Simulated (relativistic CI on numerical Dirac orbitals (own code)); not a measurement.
# Fm⁺: one ion under different settings

How much do the settings matter for Fm⁺? One ion, several inputs.

Method: Dirac-Coulomb-Breit CI, KLI orbitals optimised for each configuration, model QED (radiative potential, 1s self-energy scaled to tabulated hydrogen-like ionisation energies), numerical settings as typed. Code: relativistic CI on numerical Dirac orbitals (own code) version 3.

### Step 1. What is computed

* ion: Fm⁺ (Fm II)
* nuclear charge: 100
* electrons: 99
* isotope: A = 257

### Step 2. The usual input

Settings of the run:

```ini
atom Fm  Z=100  charge=1  electrons=99
nucleus A=257  rms_radius_fm=5.8852
hamiltonian dirac-coulomb  breit=on  qed=on  c_scale=1
orbitals kli  potential=per-configuration
slater_scale 1
correlation none
mixing on
grid step=0.0125 r_max=161.8
scf mixing=0.4 start=green max_iterations=150 tolerance=2e-08 node_fill=0.05
configurations
  [Rn] 5f12 7s
  [Rn] 5f13
  [Rn] 5f12 7p
end
```

The run is started by

```bash
python run_levels.py task.json out
```

One command runs all members of the session, one after another, from task.json.

The program writes no log. Results of the run, from its result record (rounded, main fields):

```text
{
  "status": "converged",
  "levels [i, E_cm, J2, conf, term, w_term, w_jj]": [
    [0, 0, 13, "5f12 7s", "4H", 0.9781, 0.9439],
    [1, 1103.2946, 11, "5f12 7s", "2H", 0.6558, 0.9432],
    [2, 4287.7658, 9, "5f12 7s", "4F", 0.618, 0.9977],
    [3, 4947.6045, 7, "5f12 7s", "2F", 0.4062, 0.9947],
    [4, 13664.427, 11, "5f12 7s", "4H", 0.6732, 0.9971],
    [5, 13784.258, 9, "5f12 7s", "4H", 0.6852, 0.9968],
    [6, 15279.937, 3, "5f12 7s", "4F", 0.4892, 0.7913],
    [7, 15468.513, 5, "5f12 7s", "2D", 0.4272, 0.807],
    [8, 17705.634, 7, "5f12 7s", "4H", 0.3668, 0.9556],
    [9, 17828.905, 9, "5f12 7s", "4F", 0.3211, 0.9703],
    [10, 19052.745, 7, "5f12 7s", "4F", 0.5145, 0.9906],
    [11, 19277.67, 5, "5f12 7s", "2F", 0.4961, 0.9796],
    [12, 26168.804, 11, "5f12 7p", "4G*", 0.7048, 0.9213],
    [13, 26611.077, 13, "5f12 7p", "2I*", 0.4764, 0.9387],
    "... 16 more rows left out ..."
  ],
  "total_energy [Ha]": -34775.593915,
  "n_levels_all": 95,
  "overlap": 2.24366e-11,
  "scf_iterations": [14, 13, 13],
  "orbital_energies [Ha]": {"1s": -5218.38, "2s": -1006.81, "2p1/2": -974.956, "2p3/2": -760.667, "3s": -260.909, "3p1/2": -246.029, "3p3/2": -195.606, "3d3/2": -172.242, "3d5/2": -162.555, "4s": -69.8645, "4p1/2": -62.9171, "4p3/2": -49.215, "4d3/2": -38.2702, "4d5/2": -35.834, "4f5/2": -21.4268, "4f7/2": -20.7511, "5s": -16.1737, "5p1/2": -13.3078, "5p3/2": -9.80376, "5d3/2": -5.61544, "5d5/2": -5.09985, "6s": -2.51807, "6p1/2": -1.665, "6p3/2": -1.12404, "5f5/2": -0.55158, "5f7/2": -0.480925, "7s": -0.427149},
  "configurations [conf, odd, states, E_av_Ha, breit_Ha, qed_Ha]": [
    ["5f12 7s", 0, 182, -34863.39322, 51.22, 36.67],
    ["5f13", 1, 14, -34863.28695, 51.22, 36.67],
    ["5f12 7p", 1, 546, -34863.25329, 51.22, 36.67]
  ],
  "scf_steps of the first configuration [iteration, E_Ha, residual, outer_eigenvalue_Ha]": [
    [1, -34821.52518, 2.6, -0.7584],
    [2, -34859.90543, 1.04, -0.489],
    [3, -34862.62282, 0.496, -0.4539],
    [4, -34863.37839, 0.102, -0.434],
    [5, -34863.37768, 0.033, -0.4269],
    [6, -34863.38574, 0.0286, -0.4257],
    [7, -34863.39391, 0.00429, -0.4276],
    [8, -34863.39426, 0.00585, -0.4276],
    [9, -34863.39329, 0.00036, -0.4272],
    [10, -34863.39323, 4.09e-05, -0.4271],
    [11, -34863.39322, 1.25e-06, -0.4271],
    [12, -34863.39322, 8.24e-07, -0.4271],
    [13, -34863.39322, 1.2e-07, -0.4271],
    [14, -34863.39322, 6.61e-09, -0.4271]
  ]
}
```

It took 0.78 s on 1 thread of Neoverse-N1, shared host.

### Step 3. Start potential thomas-fermi

The settings differ from step 2 so:

```diff
@@ -8,3 +8,3 @@
 grid step=0.0125 r_max=161.8
-scf mixing=0.4 start=green max_iterations=150 tolerance=2e-08 node_fill=0.05
+scf mixing=0.4 start=thomas-fermi max_iterations=150 tolerance=2e-08 node_fill=0.05
 configurations
```

Results of the run:

```text
{
  "status": "converged",
  "levels [i, E_cm, J2, conf, term, w_term]": [
    [0, 0, 13, "5f12 7s", "4H", 0.9781],
    [1, 1103.2946, 11, "5f12 7s", "2H", 0.6558],
    [2, 4287.7658, 9, "5f12 7s", "4F", 0.618],
    [3, 4947.6045, 7, "5f12 7s", "2F", 0.4062],
    [4, 13664.427, 11, "5f12 7s", "4H", 0.6732],
    [5, 13784.258, 9, "5f12 7s", "4H", 0.6852],
    [6, 15279.937, 3, "5f12 7s", "4F", 0.4892],
    [7, 15468.513, 5, "5f12 7s", "2D", 0.4272],
    "... 22 more rows left out ..."
  ],
  "total_energy [Ha]": -34775.593915,
  "n_levels_all": 95,
  "overlap": 2.24374e-11,
  "scf_iterations": [15, 12, 12],
  "orbital_energies [Ha]": {"1s": -5218.38, "2s": -1006.81, "2p1/2": -974.956, "2p3/2": -760.667, "3s": -260.909, "3p1/2": -246.029, "3p3/2": -195.606, "3d3/2": -172.242, "3d5/2": -162.555, "4s": -69.8645, "4p1/2": -62.9171, "4p3/2": -49.215, "4d3/2": -38.2702, "4d5/2": -35.834, "4f5/2": -21.4268, "4f7/2": -20.7511, "5s": -16.1737, "5p1/2": -13.3078, "5p3/2": -9.80376, "5d3/2": -5.61544, "5d5/2": -5.09985, "6s": -2.51807, "6p1/2": -1.665, "6p3/2": -1.12404, "5f5/2": -0.55158, "5f7/2": -0.480925, "7s": -0.427149},
  "configurations [conf, odd, states, E_av_Ha, breit_Ha, qed_Ha]": [
    ["5f12 7s", 0, 182, -34863.39322, 51.22, 36.67],
    ["5f13", 1, 14, -34863.28695, 51.22, 36.67],
    ["5f12 7p", 1, 546, -34863.25329, 51.22, 36.67]
  ],
  "scf_steps of the first configuration [iteration, E_Ha, residual, outer_eigenvalue_Ha]": [
    [1, -34860.37788, 0.947, -0.3974],
    [2, -34862.64253, 0.464, -0.4703],
    [3, -34863.35923, 0.172, -0.5553],
    [4, -34863.36057, 0.116, -0.5231],
    [5, -34863.35235, 0.122, -0.5614],
    [6, -34863.39192, 0.0236, -0.3985],
    [7, -34863.39233, 0.0135, -0.4108],
    [8, -34863.39349, 0.00817, -0.4377],
    [9, -34863.39321, 0.000187, -0.4268],
    [10, -34863.39316, 0.00141, -0.4254],
    [11, -34863.39322, 2.41e-06, -0.4271],
    [12, -34863.39322, 1.23e-06, -0.4271],
    [13, -34863.39322, 6.86e-08, -0.4271],
    [14, -34863.39322, 4.51e-08, -0.4271],
    [15, -34863.39322, 1.6e-08, -0.4271]
  ]
}
```

It took 0.76 s on 1 thread of Neoverse-N1, shared host.

### Step 4. Speed-of-light factor 1.25, tolerance 0.0001, node fill 0.5

Settings of the run:

```ini
atom Fm  Z=100  charge=1  electrons=99
nucleus A=257  rms_radius_fm=5.8852
hamiltonian dirac-coulomb  breit=on  qed=on  c_scale=1.25
orbitals kli  potential=per-configuration
slater_scale 1
correlation none
mixing on
grid step=0.0125 r_max=161.8
scf mixing=0.4 start=green max_iterations=150 tolerance=0.0001 node_fill=0.5
configurations
  [Rn] 5f12 7s
  [Rn] 5f13
  [Rn] 5f12 7p
end
```

Results of the run:

```text
{
  "status": "converged",
  "levels [i, E_cm, J2, conf, term, w_term]": [
    [0, 0, 13, "5f12 7s", "4H", 0.9849],
    [1, 774.95738, 11, "5f12 7s", "2H", 0.6649],
    [2, 4521.0153, 9, "5f12 7s", "4F", 0.6133],
    [3, 4970.8576, 7, "5f12 7s", "2F", 0.4059],
    [4, 9546.3221, 7, "5f13", "2F*", 0.992],
    [5, 10457.038, 11, "5f12 7s", "4H", 0.6766],
    [6, 10541.772, 9, "5f12 7s", "4H", 0.6696],
    [7, 14399.217, 7, "5f12 7s", "4H", 0.45],
    "... 22 more rows left out ..."
  ],
  "total_energy [Ha]": -33241.063444,
  "n_levels_all": 95,
  "overlap": 1.95696e-11,
  "scf_iterations": [10, 10, 11],
  "orbital_energies [Ha]": {"1s": -4845.66, "2s": -899.003, "2p1/2": -870.393, "2p3/2": -754.982, "3s": -232.575, "3p1/2": -219.006, "3p3/2": -192.102, "3d3/2": -169.325, "3d5/2": -163.251, "4s": -61.6828, "4p1/2": -55.3361, "4p3/2": -48.0588, "4d3/2": -37.3625, "4d5/2": -35.845, "4f5/2": -21.4843, "4f7/2": -21.0483, "5s": -13.9498, "5p1/2": -11.3604, "5p3/2": -9.52645, "5d3/2": -5.43362, "5d5/2": -5.1138, "6s": -2.06501, "6p1/2": -1.33468, "6p3/2": -1.06955, "5f5/2": -0.55813, "5f7/2": -0.511556, "7s": -0.377732},
  "configurations [conf, odd, states, E_av_Ha, breit_Ha, qed_Ha]": [
    ["5f12 7s", 0, 182, -33296.24822, 30.3, 24.97],
    ["5f13", 1, 14, -33296.26183, 30.3, 24.97],
    ["5f12 7p", 1, 546, -33296.13643, 30.3, 24.97]
  ],
  "scf_steps of the first configuration [iteration, E_Ha, residual, outer_eigenvalue_Ha]": [
    [1, -33270.34483, 2.36, -0.6452],
    [2, -33295.06713, 0.77, -0.4375],
    [3, -33296.01215, 0.378, -0.4032],
    [4, -33296.30416, 0.103, -0.3836],
    [5, -33296.24787, 0.0262, -0.3802],
    [6, -33296.22798, 0.022, -0.3772],
    [7, -33296.25242, 0.00505, -0.3781],
    [8, -33296.252, 0.00445, -0.378],
    [9, -33296.2484, 0.000221, -0.3777],
    [10, -33296.24822, 8.03e-06, -0.3777]
  ]
}
```

Wall time 0.68 s (1 thread of Neoverse-N1, shared host).

With a scaled speed of light this is not the real ion; the QED potentials keep the true α and change only through the orbitals.

### Step 5. Start potential previous

Settings of the run:

```ini
atom Fm  Z=100  charge=1  electrons=99
nucleus A=257  rms_radius_fm=5.8852
hamiltonian dirac-coulomb  breit=on  qed=on  c_scale=1
orbitals kli  potential=per-configuration
slater_scale 1
correlation none
mixing on
grid step=0.0125 r_max=161.8
scf mixing=0.4 start=previous max_iterations=150 tolerance=2e-08 node_fill=0.05
configurations
  [Rn] 5f12 7s
  [Rn] 5f13
  [Rn] 5f12 7p
end
```

Results of the run:

```text
{
  "status": "converged",
  "levels [i, E_cm, J2, conf, term, w_term]": [
    [0, 0, 13, "5f12 7s", "4H", 0.9781],
    [1, 1103.2946, 11, "5f12 7s", "2H", 0.6558],
    [2, 4287.7658, 9, "5f12 7s", "4F", 0.618],
    [3, 4947.6045, 7, "5f12 7s", "2F", 0.4062],
    [4, 13664.427, 11, "5f12 7s", "4H", 0.6732],
    [5, 13784.258, 9, "5f12 7s", "4H", 0.6852],
    [6, 15279.937, 3, "5f12 7s", "4F", 0.4892],
    [7, 15468.513, 5, "5f12 7s", "2D", 0.4272],
    "... 22 more rows left out ..."
  ],
  "total_energy [Ha]": -34775.593915,
  "n_levels_all": 95,
  "overlap": 2.24374e-11,
  "scf_iterations": [15, 11, 10],
  "orbital_energies [Ha]": {"1s": -5218.38, "2s": -1006.81, "2p1/2": -974.956, "2p3/2": -760.667, "3s": -260.909, "3p1/2": -246.029, "3p3/2": -195.606, "3d3/2": -172.242, "3d5/2": -162.555, "4s": -69.8645, "4p1/2": -62.9171, "4p3/2": -49.215, "4d3/2": -38.2702, "4d5/2": -35.834, "4f5/2": -21.4268, "4f7/2": -20.7511, "5s": -16.1737, "5p1/2": -13.3078, "5p3/2": -9.80376, "5d3/2": -5.61544, "5d5/2": -5.09985, "6s": -2.51807, "6p1/2": -1.665, "6p3/2": -1.12404, "5f5/2": -0.55158, "5f7/2": -0.480925, "7s": -0.427149},
  "configurations [conf, odd, states, E_av_Ha, breit_Ha, qed_Ha]": [
    ["5f12 7s", 0, 182, -34863.39322, 51.22, 36.67],
    ["5f13", 1, 14, -34863.28695, 51.22, 36.67],
    ["5f12 7p", 1, 546, -34863.25329, 51.22, 36.67]
  ],
  "scf_steps of the first configuration [iteration, E_Ha, residual, outer_eigenvalue_Ha]": [
    [1, -34860.37788, 0.947, -0.3974],
    [2, -34862.64253, 0.464, -0.4703],
    [3, -34863.35923, 0.172, -0.5553],
    [4, -34863.36057, 0.116, -0.5231],
    [5, -34863.35235, 0.122, -0.5614],
    [6, -34863.39192, 0.0236, -0.3985],
    [7, -34863.39233, 0.0135, -0.4108],
    [8, -34863.39349, 0.00817, -0.4377],
    [9, -34863.39321, 0.000187, -0.4268],
    [10, -34863.39316, 0.00141, -0.4254],
    [11, -34863.39322, 2.41e-06, -0.4271],
    [12, -34863.39322, 1.23e-06, -0.4271],
    [13, -34863.39322, 6.86e-08, -0.4271],
    [14, -34863.39322, 4.51e-08, -0.4271],
    [15, -34863.39322, 1.6e-08, -0.4271]
  ]
}
```

Wall time 0.73 s (1 thread of Neoverse-N1, shared host).

### Step 6. Slater scale 0.6, Breit term off

Settings of the run:

```ini
atom Fm  Z=100  charge=1  electrons=99
nucleus A=257  rms_radius_fm=5.8852
hamiltonian dirac-coulomb  breit=off  qed=on  c_scale=1
orbitals kli  potential=per-configuration
slater_scale 0.6
correlation none
mixing on
grid step=0.0125 r_max=161.8
scf mixing=0.4 start=green max_iterations=150 tolerance=2e-08 node_fill=0.05
configurations
  [Rn] 5f12 7s
  [Rn] 5f13
  [Rn] 5f12 7p
end
```

Results of the run:

```text
{
  "status": "converged",
  "levels [i, E_cm, J2, conf, term, w_term]": [
    [0, 0, 13, "5f12 7s", "4H", 0.9603],
    [1, 658.94816, 11, "5f12 7s", "2H", 0.6648],
    [2, 2296.4085, 9, "5f12 7s", "4F", 0.6117],
    [3, 2702.8209, 7, "5f12 7s", "2F", 0.4255],
    [4, 9715.1037, 5, "5f12 7s", "2D", 0.5123],
    [5, 9729.3135, 3, "5f12 7s", "2D", 0.5121],
    [6, 13903.015, 11, "5f12 7s", "4H", 0.696],
    [7, 13993.799, 9, "5f12 7s", "4H", 0.6664],
    "... 22 more rows left out ..."
  ],
  "total_energy [Ha]": -34826.802113,
  "n_levels_all": 95,
  "overlap": 2.24366e-11,
  "scf_iterations": [14, 13, 13],
  "orbital_energies [Ha]": {"1s": -5218.38, "2s": -1006.81, "2p1/2": -974.956, "2p3/2": -760.667, "3s": -260.909, "3p1/2": -246.029, "3p3/2": -195.606, "3d3/2": -172.242, "3d5/2": -162.555, "4s": -69.8645, "4p1/2": -62.9171, "4p3/2": -49.215, "4d3/2": -38.2702, "4d5/2": -35.834, "4f5/2": -21.4268, "4f7/2": -20.7511, "5s": -16.1737, "5p1/2": -13.3078, "5p3/2": -9.80376, "5d3/2": -5.61544, "5d5/2": -5.09985, "6s": -2.51807, "6p1/2": -1.665, "6p3/2": -1.12404, "5f5/2": -0.55158, "5f7/2": -0.480925, "7s": -0.427149},
  "configurations [conf, odd, states, E_av_Ha, breit_Ha, qed_Ha]": [
    ["5f12 7s", 0, 182, -34863.39322, 0, 36.67],
    ["5f13", 1, 14, -34863.28695, 0, 36.67],
    ["5f12 7p", 1, 546, -34863.25329, 0, 36.67]
  ],
  "scf_steps of the first configuration [iteration, E_Ha, residual, outer_eigenvalue_Ha]": [
    [1, -34821.52518, 2.6, -0.7584],
    [2, -34859.90543, 1.04, -0.489],
    [3, -34862.62282, 0.496, -0.4539],
    [4, -34863.37839, 0.102, -0.434],
    [5, -34863.37768, 0.033, -0.4269],
    [6, -34863.38574, 0.0286, -0.4257],
    [7, -34863.39391, 0.00429, -0.4276],
    [8, -34863.39426, 0.00585, -0.4276],
    [9, -34863.39329, 0.00036, -0.4272],
    [10, -34863.39323, 4.09e-05, -0.4271],
    [11, -34863.39322, 1.25e-06, -0.4271],
    [12, -34863.39322, 8.24e-07, -0.4271],
    [13, -34863.39322, 1.2e-07, -0.4271],
    [14, -34863.39322, 6.61e-09, -0.4271]
  ]
}
```

Run time: 0.7 s. Hardware: 1 thread of Neoverse-N1, shared host.

### Step 7. Slater scale -1

Settings of the run:

```ini
atom Fm  Z=100  charge=1  electrons=99
nucleus A=257  rms_radius_fm=5.8852
hamiltonian dirac-coulomb  breit=on  qed=on  c_scale=1
orbitals kli  potential=per-configuration
slater_scale -1
correlation none
mixing on
grid step=0.0125 r_max=161.8
scf mixing=0.4 start=green max_iterations=94 tolerance=2e-08 node_fill=0.05
configurations
  [Rn] 5f12 7s
  [Rn] 5f13
  [Rn] 5f12 7p
end
```

Results of the run:

```text
{
  "status": "converged",
  "levels [i, E_cm, J2, conf, term, w_term]": [
    [0, 0, 1, "5f12 7s", "2S", 0.9142],
    [1, 26473.27, 1, "5f12 7p", "2P*", 0.9316],
    [2, 27480.052, 3, "5f12 7s", "2P", 0.5924],
    [3, 28345.765, 5, "5f12 7s", "4P", 0.6331],
    [4, 32050.413, 3, "5f12 7p", "2P*", 0.9185],
    [5, 35372.924, 11, "5f12 7s", "2I", 0.9164],
    [6, 35505.346, 13, "5f12 7s", "2I", 0.9267],
    [7, 36202.681, 1, "5f12 7s", "2P", 0.7634],
    "... 22 more rows left out ..."
  ],
  "total_energy [Ha]": -34775.728385,
  "n_levels_all": 95,
  "overlap": 2.24366e-11,
  "scf_iterations": [14, 13, 13],
  "orbital_energies [Ha]": {"1s": -5218.38, "2s": -1006.81, "2p1/2": -974.956, "2p3/2": -760.667, "3s": -260.909, "3p1/2": -246.029, "3p3/2": -195.606, "3d3/2": -172.242, "3d5/2": -162.555, "4s": -69.8645, "4p1/2": -62.9171, "4p3/2": -49.215, "4d3/2": -38.2702, "4d5/2": -35.834, "4f5/2": -21.4268, "4f7/2": -20.7511, "5s": -16.1737, "5p1/2": -13.3078, "5p3/2": -9.80376, "5d3/2": -5.61544, "5d5/2": -5.09985, "6s": -2.51807, "6p1/2": -1.665, "6p3/2": -1.12404, "5f5/2": -0.55158, "5f7/2": -0.480925, "7s": -0.427149},
  "configurations [conf, odd, states, E_av_Ha, breit_Ha, qed_Ha]": [
    ["5f12 7s", 0, 182, -34863.39322, 51.22, 36.67],
    ["5f13", 1, 14, -34863.28695, 51.22, 36.67],
    ["5f12 7p", 1, 546, -34863.25329, 51.22, 36.67]
  ],
  "scf_steps of the first configuration [iteration, E_Ha, residual, outer_eigenvalue_Ha]": [
    [1, -34821.52518, 2.6, -0.7584],
    [2, -34859.90543, 1.04, -0.489],
    [3, -34862.62282, 0.496, -0.4539],
    [4, -34863.37839, 0.102, -0.434],
    [5, -34863.37768, 0.033, -0.4269],
    [6, -34863.38574, 0.0286, -0.4257],
    [7, -34863.39391, 0.00429, -0.4276],
    [8, -34863.39426, 0.00585, -0.4276],
    [9, -34863.39329, 0.00036, -0.4272],
    [10, -34863.39323, 4.09e-05, -0.4271],
    [11, -34863.39322, 1.25e-06, -0.4271],
    [12, -34863.39322, 8.24e-07, -0.4271],
    [13, -34863.39322, 1.2e-07, -0.4271],
    [14, -34863.39322, 6.61e-09, -0.4271]
  ]
}
```

It took 0.76 s on 1 thread of Neoverse-N1, shared host.

A bad setting: its result is shown only for the comparison.

### Step 8. The runs side by side

| setting | total energy less usual (Ha) | largest shift of a level among the lowest eight of both runs, same label and place (cm⁻¹) | SCF iterations | time | lowest level | kind of change |
| --- | --- | --- | --- | --- | --- | --- |
| usual | 0 | 0 | 40 | 0.78 s | 5f12 7s 4H13/2 | - |
| start potential thomas-fermi | 0 | 0 | 39 | 0.76 s | 5f12 7s 4H13/2 | numerical |
| speed-of-light factor 1.25, tolerance 0.0001, node fill 0.5 | 1.53e+03 | 3240 | 31 | 0.68 s | 5f12 7s 4H13/2 | unphysical constant |
| start potential previous | 0 | 0 | 36 | 0.73 s | 5f12 7s 4H13/2 | numerical |
| Slater scale 0.6, Breit term off | -51.2 | 5750 | 40 | 0.7 s | 5f12 7s 4H13/2 | model term |
| Slater scale -1 | -0.134 | - | 40 | 0.76 s | 5f12 7s 2S1/2 | unsound |

### Step 9. Results

| quantity | value |
| --- | --- |
| lowest level, usual settings | 5f12 7s 4H13/2 |
| total energy | -34775.5939 Ha |
| first excitation | 1103.3 cm⁻¹ |

The lowest level changes under «Slater scale -1». No visible change in the result comes from «start potential thomas-fermi» or «start potential previous». Only the listed configurations are in the model. In a near-neutral ion this small CI can misplace whole configurations by 10,000 cm⁻¹ or more, above all where the count of f electrons changes.
